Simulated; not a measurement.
# SrTi3: which structure is lowest

Which of 2 starting structures gives the lowest energy for SrTi3? Each is relaxed alike.

Method: DFT PBE, scalar-relativistic, plane waves, PAW.

1 further run of the same task is left out (it didn't finish).

### Step 1. Starting point

It takes space group P6/mmm (No. 191, hexagonal). Conventional cell: a = 4.435 Å, b = 4.435 Å, c = 4.681 Å, α = 90.00°, β = 90.00°, γ = 120.00°. Around Sr (site symmetry 6/mmm) lie 8 Ti at 2.34 to 2.56 Å. Ti (site symmetry 6/mmm) is surrounded by 2 Sr at 2.34 Å. Around Ti (site symmetry -6m2) lie 3 Sr at 2.56 Å and 3 Ti at 2.56 Å.

Structure file:

```xyz
4
Lattice="4.4350 0.0000 0.0000 -2.2175 3.8408 0.0000 0.0000 0.0000 4.6807" Properties=species:S:1:pos:R:3 pbc="T T T"
Sr    0.0000    0.0000    0.0000
Ti    0.0000    0.0000    2.3403
Ti    0.0000    2.5605    0.0000
Ti    2.2175    1.2803    0.0000
```

This is candidate A: Li3N type (P6/mmm, No. 191).

### Step 2. A first look at the start (candidate A)

Contents of input.yaml:

```yaml
crystal:
  lattice:
    - [4.4349893158, 0.0, 0.0]
    - [-2.2174946579, 3.8408134131, 0.0]
    - [0.0, 0.0, 4.6806709993]
  atoms:
    - { symbol: Sr, position: [0.0, 0.0, 0.0] }
    - { symbol: Ti, position: [0.0, 0.0, 0.5] }
    - { symbol: Ti, position: [0.3333333333, 0.6666666667, 0.0] }
    - { symbol: Ti, position: [0.6666666667, 0.3333333333, 0.0] }
basis:
  ecutwfc: 420
kpoints:
  mp_grid: { grid: [6, 6, 4] }
hamiltonian:
  xc: pbe
scf:
  occupations: { method: gaussian, width: 0.1 }
  lower_state_search: "off"
output:
  forces: true
  stress: true
  eigenvalues: true
```

Started as:

```console
> dft run input.yaml --threads 1 --pin off --max-ram 2560MiB --backend cpu --events-out ev --progress --plain --runs-dir out
```

Output, cut to the lines that bear on the results:

```text
[...]
SCF converged after 8 iterations
Free energy (F): -11033.842345 eV
[...]
E sigma→0 (E₀):  -11033.826675 eV
Entropy (-TS):   -0.031340 eV (-7.835 meV/atom)
Fermi energy:    12.057763 eV
[...]
--- Forces (eV/Å), atoms counted from 1 ---
  atom   1  Sr    -0.00000000    -0.00000000     0.00000000
  atom   2  Ti     0.00000000     0.00000000     0.00000000
  atom   3  Ti    -0.00000000     0.00000000     0.00000000
  atom   4  Ti     0.00000000    -0.00000000    -0.00000000
[...]
--- Stress (GPa, compression-positive) ---
       18.716763       0.000000       0.000000
        0.000000      18.716763       0.000000
        0.000000       0.000000      11.026947
  P = ⅓ Tr σ = 16.1535 GPa (161.535 kbar)
--- Band table (eV; the first three rows and the last of 21) ---
[...]
```

Wall time 3.5 s (1 thread of Arm Neoverse V1, shared host); peak memory 0.34 GiB.

From the probe: pressure 16.2 GPa, largest force 0.00 eV/Å, gap on this mesh none (metal). Stress or forces are large, so a loose relaxation on a coarse mesh comes first.

### Step 3. Rough relaxation on the coarse mesh (candidate A)

Changes to input.yaml since step 2:

```diff
@@ -23 +23,6 @@
   eigenvalues: true
+relax:
+  adjacent_minimum: "off"
+  f_tol: 0.04
+  max_steps: 70
+  cell: { stress_tol: 0.4 }
```

Started as:

```console
> dft run input.yaml --threads 1 --pin off --max-ram 2560MiB --backend cpu --events-out ev --progress --plain --runs-dir out
```

Output:

```text
Warning: RAYON_NUM_THREADS=1 ignored (pool sized by the plan → 1); use --threads N
Engine: dft, aarch64-unknown-linux-gnu
Pseudopotentials: kind: paw
Pseudopotential: Sr, paw, valence charge 10, recommended cutoff 420 eV (normal), Sr.paw
Pseudopotential: Ti, paw, valence charge 12, recommended cutoff 420 eV (normal), Ti.paw
Functional definition: PBE
  parameter kappa = 0.804
  parameter beta = 0.06672455060314922
  exchange = pbe_x(kappa = kappa, mu = beta*pi^2/3)
  correlation = pbe_c(beta = beta)
Crystal: 4 atoms, lattice volume = 79.730 Å³
Basis set: ecut = 420 eV, 1545 PW (Γ), exchange–correlation on 60×60×64 points (8 copies of the dense FFT grid, shifted against one another)
Bands: 28, of which v1, the nominal top of the filled ones, is band 23 counted from 1 (22 counted from 0)
Symmetry: 24 space group operations
Space group: P6/mmm (ITA 191), of the structure as read, at distance tolerance 4.3e-5 Å
k-points: 21 of 144
Non-local potential: Sr, projectors of the file, l = 0: 3, l = 1: 2, l = 2: 2
Non-local potential: Ti, projectors of the file, l = 0: 3, l = 1: 2, l = 2: 3, l = 3: 1
PAW form: soft (Blöchl's): semilocal exchange-correlation on the pseudo side does not see the compensation charge
PAW one-centre angular grid: Sr, 110 points (default); XC on 64 Gauss nodes
PAW one-centre angular grid: Ti, 590 points (default); XC on 64 Gauss nodes
Initial density: superposition of atomic densities (neutral atoms: chi_scale 0, normalization atom), corrected by the library's trained network
Initial wavefunctions: pseudopotential atomic-orbital guess
Functional: x = pbe(κ = 0.804, μ = 0.2195149727645171), c = pbe(β = 0.06672455060314922)
SCF iter   1: F=—  HF=-11033.908294 eV  |F-HF|=—  |Δ(HF+E_count)|=         —  Δρ=2.08e-2  dr2=3.70e-1  ethr=1.77e-3  ⟨swp⟩=6.7  Hψ=2962  notcnv=0
preconditioner: auto → Kerker (q_TF=auto, 2.489 Å⁻¹)  [metal: Δε(μ)=0.005 eV  Ē_g=6.975 eV  σ=0.100 eV  W_gap=0.03  n_scr=20 (ndim 8)  ℏωp=18.6 eV  f_vac=0.000  D(μ)=6.95/eV (n_scr^D=82)]
SCF iter   2: F=—  HF=-11033.861281 eV  |F-HF|=—  |Δ(HF+E_count)|=   4.70e-2  Δρ=1.13e-2  dr2=1.33e-1  ethr=8.04e-4  ⟨swp⟩=2.0  Hψ=849  notcnv=0  defer=3
SCF iter   3: F=—  HF=-11033.844992 eV  |F-HF|=—  |Δ(HF+E_count)|=   1.63e-2  Δρ=2.90e-3  dr2=1.33e-2  ethr=2.90e-4  ⟨swp⟩=2.0  Hψ=845  notcnv=0  defer=3
SCF iter   4: F=—  HF=-11033.842745 eV  |F-HF|=—  |Δ(HF+E_count)|=   2.25e-3  Δρ=1.24e-3  dr2=2.62e-3  ethr=2.88e-5  ⟨swp⟩=2.0  Hψ=723  notcnv=0  defer=3
SCF iter   5: F=—  HF=-11033.842195 eV  |F-HF|=—  |Δ(HF+E_count)|=   5.51e-4  Δρ=3.20e-4  dr2=9.29e-5  ethr=5.70e-6  ⟨swp⟩=2.0  Hψ=718  notcnv=0  defer=3
SCF iter   6: F=—  HF=-11033.842342 eV  |F-HF|=—  |Δ(HF+E_count)|=   1.47e-4  Δρ=1.13e-4  dr2=8.69e-6  ethr=2.02e-7  ⟨swp⟩=2.1  Hψ=806  notcnv=0  defer=3
SCF iter   7: F=—  HF=-11033.842344 eV  |F-HF|=—  |Δ(HF+E_count)|=   2.56e-6  Δρ=2.35e-5  dr2=5.59e-7  ethr=1.89e-8  ⟨swp⟩=2.4  Hψ=900  notcnv=0  defer=3
SCF iter   8: F=-11033.842345 eV  HF=-11033.842345 eV  |F-HF|=1.92e-8  |Δ(HF+E_count)|=   1.71e-7  Δρ=6.92e-6  dr2=4.36e-8  ethr=2.17e-10  ⟨swp⟩=7.5  Hψ=2642  notcnv=0
SCF 1 converged in 8 iterations: F = -11033.842345 eV  dr2 = 4.36e-8
relax step   1: F+E_penalty+E_count = -11033.84234464 eV  Δ(F+E_penalty+E_count) = +0.000e0 eV  max|allowed force component| = 3.701e-17 eV/Å  Δτ_max = 0.0000 Å  P = +16.153 GPa  Ω = 79.730 Å³  (8 SCF iters, dr2 threshold 1.00e-7 eV, accepted)
Crystal: 4 atoms, lattice volume = 90.284 Å³
Basis set: ecut = 420 eV, 1751 PW (Γ), exchange–correlation on 60×60×64 points (8 copies of the dense FFT grid, shifted against one another)
Initial density: handed on by an earlier stage of this run
Initial wavefunctions: those handed on with the density
SCF iter   1: F=—  HF=-11034.856504 eV  |F-HF|=—  |Δ(HF+E_count)|=         —  Δρ=4.87e-2  dr2=5.74e0  ethr=3.10e-3  ⟨swp⟩=7.6  Hψ=2609  notcnv=0
preconditioner: auto → Kerker (q_TF=auto, 2.438 Å⁻¹)  [metal: Δε(μ)=0.036 eV  Ē_g=1.846 eV  σ=0.100 eV  W_gap=0.20  n_scr=20 (ndim 8)  ℏωp=14.6 eV  f_vac=0.000  D(μ)=11.08/eV (n_scr^D=150)]
SCF iter   2: F=—  HF=-11034.680624 eV  |F-HF|=—  |Δ(HF+E_count)|=   1.76e-1  Δρ=2.36e-2  dr2=1.39e0  ethr=3.10e-3  ⟨swp⟩=1.0  Hψ=757  notcnv=0  defer=1
SCF iter   3: F=—  HF=-11034.606500 eV  |F-HF|=—  |Δ(HF+E_count)|=   7.41e-2  Δρ=6.10e-3  dr2=8.85e-2  ethr=3.01e-3  ⟨swp⟩=1.4  Hψ=595  notcnv=0  defer=1
SCF iter   4: F=—  HF=-11034.600930 eV  |F-HF|=—  |Δ(HF+E_count)|=   5.57e-3  Δρ=1.21e-3  dr2=2.81e-3  ethr=1.92e-4  ⟨swp⟩=1.6  Hψ=617  notcnv=0  defer=3
SCF iter   5: F=—  HF=-11034.600856 eV  |F-HF|=—  |Δ(HF+E_count)|=   7.39e-5  Δρ=7.56e-4  dr2=1.20e-3  ethr=6.11e-6  ⟨swp⟩=2.0  Hψ=735  notcnv=0  defer=3
SCF iter   6: F=—  HF=-11034.600813 eV  |F-HF|=—  |Δ(HF+E_count)|=   4.36e-5  Δρ=3.67e-4  dr2=2.91e-4  ethr=2.61e-6  ⟨swp⟩=1.0  Hψ=602  notcnv=0  defer=3
SCF iter   7: F=—  HF=-11034.600973 eV  |F-HF|=—  |Δ(HF+E_count)|=   1.61e-4  Δρ=1.33e-4  dr2=3.28e-5  ethr=6.32e-7  ⟨swp⟩=1.2  Hψ=593  notcnv=0  defer=3
SCF iter   8: F=—  HF=-11034.600972 eV  |F-HF|=—  |Δ(HF+E_count)|=   1.55e-6  Δρ=3.92e-5  dr2=1.89e-6  ethr=7.12e-8  ⟨swp⟩=1.9  Hψ=668  notcnv=0  defer=3
SCF iter   9: F=-11034.600972 eV  HF=-11034.600972 eV  |F-HF|=1.32e-7  |Δ(HF+E_count)|=   1.79e-7  Δρ=1.28e-5  dr2=1.84e-7  ethr=8.70e-10  ⟨swp⟩=8.0  Hψ=2872  notcnv=0
SCF 2 converged in 9 iterations: F = -11034.600972 eV  dr2 = 1.84e-7
relax step   2: F+E_penalty+E_count = -11034.60097153 eV  Δ(F+E_penalty+E_count) = -7.586e-1 eV  max|allowed force component| = 5.725e-17 eV/Å  Δτ_max = 0.0000 Å  P = +6.906 GPa  Ω = 90.284 Å³  energy of the carried Pulay correction = -1.328e-3 eV  (9 SCF iters, dr2 threshold 4.00e-7 eV, accepted)
Crystal: 4 atoms, lattice volume = 100.153 Å³
Basis set: ecut = 420 eV, 1961 PW (Γ), exchange–correlation on 60×60×64 points (8 copies of the dense FFT grid, shifted against one another)
SCF iter   1: F=—  HF=-11034.988113 eV  |F-HF|=—  |Δ(HF+E_count)|=         —  Δρ=3.18e-2  dr2=2.77e0  ethr=3.10e-3  ⟨swp⟩=7.8  Hψ=2612  notcnv=0
preconditioner: auto → Kerker (q_TF=auto, 2.396 Å⁻¹)  [metal: Δε(μ)=0.013 eV  Ē_g=1.669 eV  σ=0.100 eV  W_gap=0.08  n_scr=20 (ndim 8)  ℏωp=13.9 eV  f_vac=0.000  D(μ)=14.41/eV (n_scr^D=212)]
SCF iter   2: F=—  HF=-11034.911436 eV  |F-HF|=—  |Δ(HF+E_count)|=   7.67e-2  Δρ=1.49e-2  dr2=6.16e-1  ethr=3.10e-3  ⟨swp⟩=1.0  Hψ=756  notcnv=0
SCF iter   3: F=—  HF=-11034.879049 eV  |F-HF|=—  |Δ(HF+E_count)|=   3.24e-2  Δρ=4.37e-3  dr2=4.71e-2  ethr=1.34e-3  ⟨swp⟩=1.2  Hψ=593  notcnv=0
SCF iter   4: F=—  HF=-11034.876354 eV  |F-HF|=—  |Δ(HF+E_count)|=   2.70e-3  Δρ=9.28e-4  dr2=2.05e-3  ethr=1.02e-4  ⟨swp⟩=1.3  Hψ=598  notcnv=0
SCF iter   5: F=—  HF=-11034.876248 eV  |F-HF|=—  |Δ(HF+E_count)|=   1.06e-4  Δρ=5.24e-4  dr2=5.69e-4  ethr=4.46e-6  ⟨swp⟩=2.1  Hψ=742  notcnv=0
SCF iter   6: F=—  HF=-11034.876232 eV  |F-HF|=—  |Δ(HF+E_count)|=   1.57e-5  Δρ=2.08e-4  dr2=9.79e-5  ethr=1.24e-6  ⟨swp⟩=1.6  Hψ=612  notcnv=0
SCF iter   7: F=—  HF=-11034.876365 eV  |F-HF|=—  |Δ(HF+E_count)|=   1.33e-4  Δρ=7.66e-5  dr2=9.42e-6  ethr=2.13e-7  ⟨swp⟩=1.1  Hψ=592  notcnv=0
SCF iter   8: F=—  HF=-11034.876365 eV  |F-HF|=—  |Δ(HF+E_count)|=   4.95e-7  Δρ=2.41e-5  dr2=5.58e-7  ethr=2.05e-8  ⟨swp⟩=2.0  Hψ=729  notcnv=0
SCF iter   9: F=-11034.876365 eV  HF=-11034.876365 eV  |F-HF|=6.89e-9  |Δ(HF+E_count)|=   2.54e-8  Δρ=6.76e-6  dr2=4.66e-8  ethr=8.70e-10  ⟨swp⟩=7.3  Hψ=2756  notcnv=0
SCF 3 converged in 9 iterations: F = -11034.876365 eV  dr2 = 4.66e-8
relax step   3: F+E_penalty+E_count = -11034.87636497 eV  Δ(F+E_penalty+E_count) = -2.754e-1 eV  max|allowed force component| = 5.320e-17 eV/Å  Δτ_max = 0.0000 Å  P = +2.212 GPa  Ω = 100.153 Å³  energy of the carried Pulay correction = -2.428e-3 eV  (9 SCF iters, dr2 threshold 4.00e-7 eV, accepted)
[... 13 lines left out ...]
relax step   4: F+E_penalty+E_count = -11034.91924958 eV  Δ(F+E_penalty+E_count) = -4.288e-2 eV  max|allowed force component| = 1.475e-16 eV/Å  Δτ_max = 0.0000 Å  P = -0.542 GPa  Ω = 109.103 Å³  energy of the carried Pulay correction = -3.311e-3 eV  (8 SCF iters, dr2 threshold 4.00e-7 eV, accepted)
[... 11 lines left out ...]
relax step   5: F+E_penalty+E_count = -11034.92328753 eV  Δ(F+E_penalty+E_count) = -4.038e-3 eV  max|allowed force component| = 7.344e-17 eV/Å  Δτ_max = 0.0000 Å  P = +0.025 GPa  Ω = 107.033 Å³  energy of the carried Pulay correction = -3.116e-3 eV  (6 SCF iters, dr2 threshold 4.00e-7 eV, accepted)
[... 12 lines left out ...]
relax step   6: F+E_penalty+E_count = -11034.95483498 eV  Δ(F+E_penalty+E_count) = -3.155e-2 eV  max|allowed force component| = 7.633e-17 eV/Å  Δτ_max = 0.0000 Å  P = +0.701 GPa  Ω = 107.033 Å³  stress off target by 7.08e-1 GPa  SCF on the basis re-selected at this cell (its energy is not comparable with the rows above)  (7 SCF iters)
[... 13 lines left out ...]
relax step   7: F+E_penalty+E_count = -11034.96087791 eV  Δ(F+E_penalty+E_count) = -6.043e-3 eV  max|allowed force component| = 1.503e-16 eV/Å  Δτ_max = 0.0000 Å  P = +0.208 GPa  Ω = 109.250 Å³  energy of the carried Pulay correction = -1.594e-4 eV  (7 SCF iters, dr2 threshold 4.00e-7 eV, accepted)
iter 1 solved again at ethr=8.85e-7 eV; its pass at ethr=3.10e-3 eV (dr2=4.07e-4 eV) is discarded
SCF iter   1: F=—  HF=-11034.960833 eV  |F-HF|=—  |Δ(HF+E_count)|=         —  Δρ=1.40e-4  dr2=8.05e-7  ethr=8.85e-7  ⟨swp⟩=3.3  Hψ=4339  notcnv=0
eigensolver tolerance schedule: the retry pair's looser diagonalisation over-reported the residual by 504.78 of it (diagonalisation noise at 0.17 of the residual, at the tolerance the schedule requests for it); recorded, not acted on — ethr = c·dr2/N_el stays at c = 1.0e-1
preconditioner: auto → Kerker (q_TF=auto, 2.362 Å⁻¹)  [metal: Δε(μ)=0.002 eV  Ē_g=1.549 eV  σ=0.100 eV  W_gap=0.01  n_scr=20 (ndim 8)  ℏωp=13.3 eV  f_vac=0.000  D(μ)=13.25/eV (n_scr^D=210)]
SCF iter   2: F=—  HF=-11034.960951 eV  |F-HF|=—  |Δ(HF+E_count)|=   1.18e-4  Δρ=7.07e-5  dr2=1.65e-7  ethr=1.75e-9  ⟨swp⟩=2.3  Hψ=1078  notcnv=0
SCF iter   3: F=—  HF=-11034.960994 eV  |F-HF|=—  |Δ(HF+E_count)|=   4.34e-5  Δρ=2.35e-5  dr2=2.88e-8  ethr=3.59e-10  ⟨swp⟩=1.8  Hψ=624  notcnv=0
SCF iter   4: F=—  HF=-11034.960999 eV  |F-HF|=—  |Δ(HF+E_count)|=   5.32e-6  Δρ=1.32e-6  dr2=4.21e-9  ethr=6.25e-11  ⟨swp⟩=2.0  Hψ=711  notcnv=0
iter 5 did not close the SCF: its close was put off for the readings that it lacked (scf_convergence_deferred on its scf_iter line)
SCF iter   5: F=-11034.960999 eV  HF=-11034.960999 eV  |F-HF|=1.22e-10  |Δ(HF+E_count)|=   2.17e-9  Δρ=4.61e-7  dr2=3.85e-10  ethr=9.15e-12  ⟨swp⟩=2.0  Hψ=738  notcnv=0
SCF iter   6: F=-11034.960999 eV  HF=-11034.960999 eV  |F-HF|=7.46e-11  |Δ(HF+E_count)|=  2.36e-11  Δρ=2.04e-7  dr2=9.74e-11  ethr=1.00e-12  ⟨swp⟩=2.5  Hψ=1928  notcnv=0
SCF 8 converged in 6 iterations: F = -11034.960999 eV  dr2 = 9.74e-11
relax step   8: F+E_penalty+E_count = -11034.96099933 eV  Δ(F+E_penalty+E_count) = -1.214e-4 eV  max|allowed force component| = 1.249e-16 eV/Å  Δτ_max = 0.0000 Å  P = +0.202 GPa  Ω = 109.250 Å³  stress off target by 2.11e-1 GPa  SCF on the basis re-selected at this cell (its energy is not comparable with the rows above)  (6 SCF iters)
basis re-selected at this cell: Δ(F+E_penalty+E_count) = -1.214e-4 eV, ΔP = -0.006 GPa vs the last step (what re-selecting the basis moved, of the pressure what is left beyond the Pulay correction that the steps carried, after the strain that the cell walked since its last selection, with what the two solves' SCF thresholds leave and, on support functions, any second-order correction that the steps lacked; it is no measure of the basis error at this ecutwfc). This SCF's stress stands 2.11e-1 GPa from its target on what of the cell is left free (relax.cell.stress_tol is 4.00e-1 GPa) and its largest allowed force component is 1.25e-16 eV/Å (relax.f_tol is 4.00e-2 eV/Å): within both
SCF converged after 6 iterations
Free energy (F): -11034.960999 eV
Harris-Foulkes:  -11034.960999 eV  (|F-HF|=7.46e-11)
Internal energy: -11034.894738 eV  (E = F + TS)
E sigma→0 (E₀):  -11034.927869 eV
Entropy (-TS):   -0.066261 eV (-16.565 meV/atom)
Fermi energy:    8.148501 eV
--- Per-component energies (eV) ---
  E_band       = -753.135653
  E_kinetic    = 1064.063117
  E_local      = -4385.722012  (includes V_loc(G=0)·N_el)
  E_nonlocal   = 234.188691
  E_hartree    = 1707.210806
  E_xc         = -461.631575
  E_vxc        = -522.696004  (∫ρ·V_xc dr)
  E_paw        = -5840.531627  (= ΣΔE_a)
  E_vpaw       = -557.391733  (= ΣTr[D̂ρ^β])
  E_aug_tail   = 0.000350  (compensation charges beyond the density's cutoff)
  E_ewald      = -3352.472487
  E_smearing   = -0.066261  (= −TS)
  E_closure    = 0.000000  (closes the sum)
  Σ components = -11034.960999   (vs F -11034.960999, Δ=0.00e0)
--- Forces (eV/Å), atoms counted from 1 ---
  atom   1  Sr     0.00000000    -0.00000000     0.00000000
  atom   2  Ti     0.00000000     0.00000000     0.00000000
  atom   3  Ti     0.00000000     0.00000000     0.00000000
  atom   4  Ti    -0.00000000    -0.00000000    -0.00000000
  max |Σ_I F_I| component: 9.25e-18 eV/Å
--- Stress (GPa, compression-positive) ---
        0.211286       0.000000      -0.000000
        0.000000       0.211286      -0.000000
       -0.000000      -0.000000       0.183330
  P = ⅓ Tr σ = 0.2020 GPa (2.020 kbar)
--- Band table (eV; the first three rows and the last of 21) ---
  k-point 0: bands = ["-49.3991", "-48.7253", "-48.6469", "-26.3369", "-25.7646", "-25.7646", "-25.5501", "-25.1425", "-25.0741", "-25.0585", "-25.0585", "-24.7795", "-24.7795", "-8.6494", "-8.6494", "-8.6417", "3.9878", "6.8886", "7.3894", "7.3894", "7.7848", "7.8702", "7.8702", "8.3839", "8.3839", "8.8641", "8.8641", "9.1635"]
  k-point 1: bands = ["-49.3990", "-48.7253", "-48.6469", "-26.4594", "-25.7644", "-25.7644", "-25.4043", "-25.1430", "-25.0741", "-25.0585", "-25.0585", "-24.7795", "-24.7795", "-8.7686", "-8.6544", "-8.6544", "4.3376", "6.7394", "7.7225", "7.7225", "7.7890", "7.7890", "8.1287", "8.3771", "8.3771", "9.0467", "9.0467", "9.1109"]
  k-point 2: bands = ["-49.3990", "-48.7253", "-48.6469", "-26.5548", "-25.7643", "-25.7643", "-25.2850", "-25.1438", "-25.0742", "-25.0584", "-25.0584", "-24.7796", "-24.7796", "-8.8924", "-8.6594", "-8.6594", "4.8926", "6.1047", "7.7216", "7.7216", "8.3635", "8.3635", "8.3740", "8.3740", "8.4342", "8.7715", "8.7715", "9.2355"]
  k-point 20: bands = ["-49.3989", "-48.6861", "-48.6861", "-26.6116", "-25.7649", "-25.7649", "-25.3415", "-25.1087", "-25.1087", "-24.9717", "-24.9212", "-24.9212", "-24.7342", "-8.8933", "-8.6740", "-8.6740", "6.6382", "6.6382", "7.0119", "7.0119", "7.2415", "7.2739", "8.1495", "8.1495", "8.6182", "8.6182", "9.2157", "9.3494"]
--- Relaxed structure (6 steps of the walk, 6 accepted, 2 SCFs on fresh bases) ---
  F+E_penalty+E_count = -11034.96099933 eV   max|allowed force component| = 1.249e-16 eV/Å   (the final SCF, on the basis selected at the relaxed cell)
  cell:  # Å, volume = 109.2499 Å³
    - [4.93388972067211, 3.572160255751875e-33, -3.572160255751875e-33]
    - [-2.466944860336055, 4.2728738375729565, 1.5609230332969695e-17]
    - [-3.770044463050998e-33, 1.9022447560906304e-17, 5.18216724641419]
  atoms:
    - { symbol: Sr, position: [-3.6587121637025697e-35, -8.487883465532867e-36, 4.636507688359277e-69] }
    - { symbol: Ti, position: [0.0, 3.851859888774472e-34, 0.49999999999999994] }
    - { symbol: Ti, position: [0.3333333333333333, 0.6666666666666667, 0.0] }
    - { symbol: Ti, position: [0.6666666666666667, 0.3333333333333333, -3.851859888774472e-34] }
```

It took 34 s on 1 thread of Arm Neoverse V1, shared host; peak memory 0.38 GiB.

Step by step:

| step | E - E(step 1) (eV/cell) | largest force component (eV/Å) | pressure (GPa) | volume (Å³) |
| --- | --- | --- | --- | --- |
| 1 | 0.0000 | 0.0000 | 16.15 | 79.73 |
| 2 | -0.7586 | 0.0000 | 6.91 | 90.28 |
| 3 | -1.0340 | 0.0000 | 2.21 | 100.15 |
| 4 | -1.0769 | 0.0000 | -0.54 | 109.10 |
| 5 | -1.0809 | 0.0000 | 0.02 | 107.03 |
| 6 | -1.1125 | 0.0000 | 0.70 | 107.03 |
| 7 | -1.1185 | 0.0000 | 0.21 | 109.25 |
| 8 | -1.1187 | 0.0000 | 0.20 | 109.25 |

Step 1 is the start. Steps 6, 8 each repeat the geometry before them on a plane-wave basis chosen anew, so the energy can jump there without any move.

|  | before | after | change |
| --- | --- | --- | --- |
| a (Å) | 4.435 | 4.934 | +11.2 % |
| b (Å) | 4.435 | 4.934 | +11.2 % |
| c (Å) | 4.681 | 5.182 | +10.7 % |
| volume (Å³/atom) | 19.93 | 27.31 | +37.0 % |
| shortest distance (Å) | 2.340 | 2.591 | +10.7 % |
| space group (0.01 Å) | P6/mmm | P6/mmm | same |

Forces and stress were held to the start's 24 operations: a distortion of lower symmetry was not tested.

### Step 4. Full relaxation (candidate A)

Contents of input.yaml:

```yaml
crystal:
  lattice:
    - [4.9338897207, 0.0, 0.0]
    - [-2.4669448603, 4.2728738376, 0.0]
    - [0.0, 0.0, 5.1821672464]
  atoms:
    - { symbol: Sr, position: [0.0, 0.0, 0.0] }
    - { symbol: Ti, position: [0.0, 0.0, 0.5] }
    - { symbol: Ti, position: [0.3333333333, 0.6666666667, 0.0] }
    - { symbol: Ti, position: [0.6666666667, 0.3333333333, 0.0] }
basis:
  ecutwfc: 420
kpoints:
  mp_grid: { grid: [12, 12, 10] }
hamiltonian:
  xc: pbe
scf:
  occupations: { method: gaussian, width: 0.1 }
output:
  forces: true
  stress: true
  eigenvalues: true
relax:
  adjacent_minimum: "off"
  f_tol: 0.01
  max_steps: 80
  cell: { stress_tol: 0.05 }
```

Started as:

```console
> dft run input.yaml --threads 1 --pin off --max-ram 2560MiB --backend cpu --events-out ev --progress --plain --runs-dir out
```

Output, cut to the lines that bear on the results:

```text
Warning: RAYON_NUM_THREADS=1 ignored (pool sized by the plan → 1); use --threads N
[...]
Pseudopotentials: kind: paw
Pseudopotential: Sr, paw, valence charge 10, recommended cutoff 420 eV (normal), Sr.paw
Pseudopotential: Ti, paw, valence charge 12, recommended cutoff 420 eV (normal), Ti.paw
Functional definition: PBE
[...]
Crystal: 4 atoms, lattice volume = 109.250 Å³
[...]
  cell:  # Å, volume = 109.3437 Å³
    - [4.943528221898167, -2.8923979741264992e-11, 0.0]
    - [-2.471764110924035, 4.28122102450359, 0.0]
    - [0.0, 0.0, 5.166412263415101]
  atoms:
    - { symbol: Sr, position: [3.762081229195777e-37, -3.990874845360244e-35, 0.0] }
    - { symbol: Ti, position: [1.5701644627216795e-35, -4.178680720425678e-35, 0.5] }
    - { symbol: Ti, position: [0.3333333333333333, 0.6666666666666669, 0.0] }
    - { symbol: Ti, position: [0.6666666666666666, 0.33333333333333337, 0.0] }
```

It took 92 s on 1 thread of Arm Neoverse V1, shared host; peak memory 0.56 GiB.

Relaxation path:

| step | energy from step 1 (eV/cell) | largest force component (eV/Å) | pressure (GPa) | volume (Å³) |
| --- | --- | --- | --- | --- |
| 1 | 0.0000 | 0.0000 | 0.05 | 109.25 |
| 2 | -0.0005 | 0.0000 | -0.03 | 109.45 |
| 3 | -0.0005 | 0.0000 | -0.01 | 109.34 |
| 4 | -0.0005 | 0.0000 | -0.01 | 109.34 |

Step 1 is the start. Step 4 repeats the geometry before it on a plane-wave basis chosen anew for that cell, so its energy need not be comparable with the rows above.

|  | before | after | change |
| --- | --- | --- | --- |
| a (Å) | 4.934 | 4.944 | +0.2 % |
| b (Å) | 4.934 | 4.944 | +0.2 % |
| c (Å) | 5.182 | 5.166 | -0.3 % |
| volume (Å³/atom) | 27.31 | 27.34 | +0.1 % |
| shortest distance (Å) | 2.591 | 2.583 | -0.3 % |
| space group (0.01 Å) | P6/mmm | P6/mmm | same |

Forces and stress were held to the start's 24 operations: a distortion of lower symmetry was not tested.

(Part 1 of 3 ends here.)
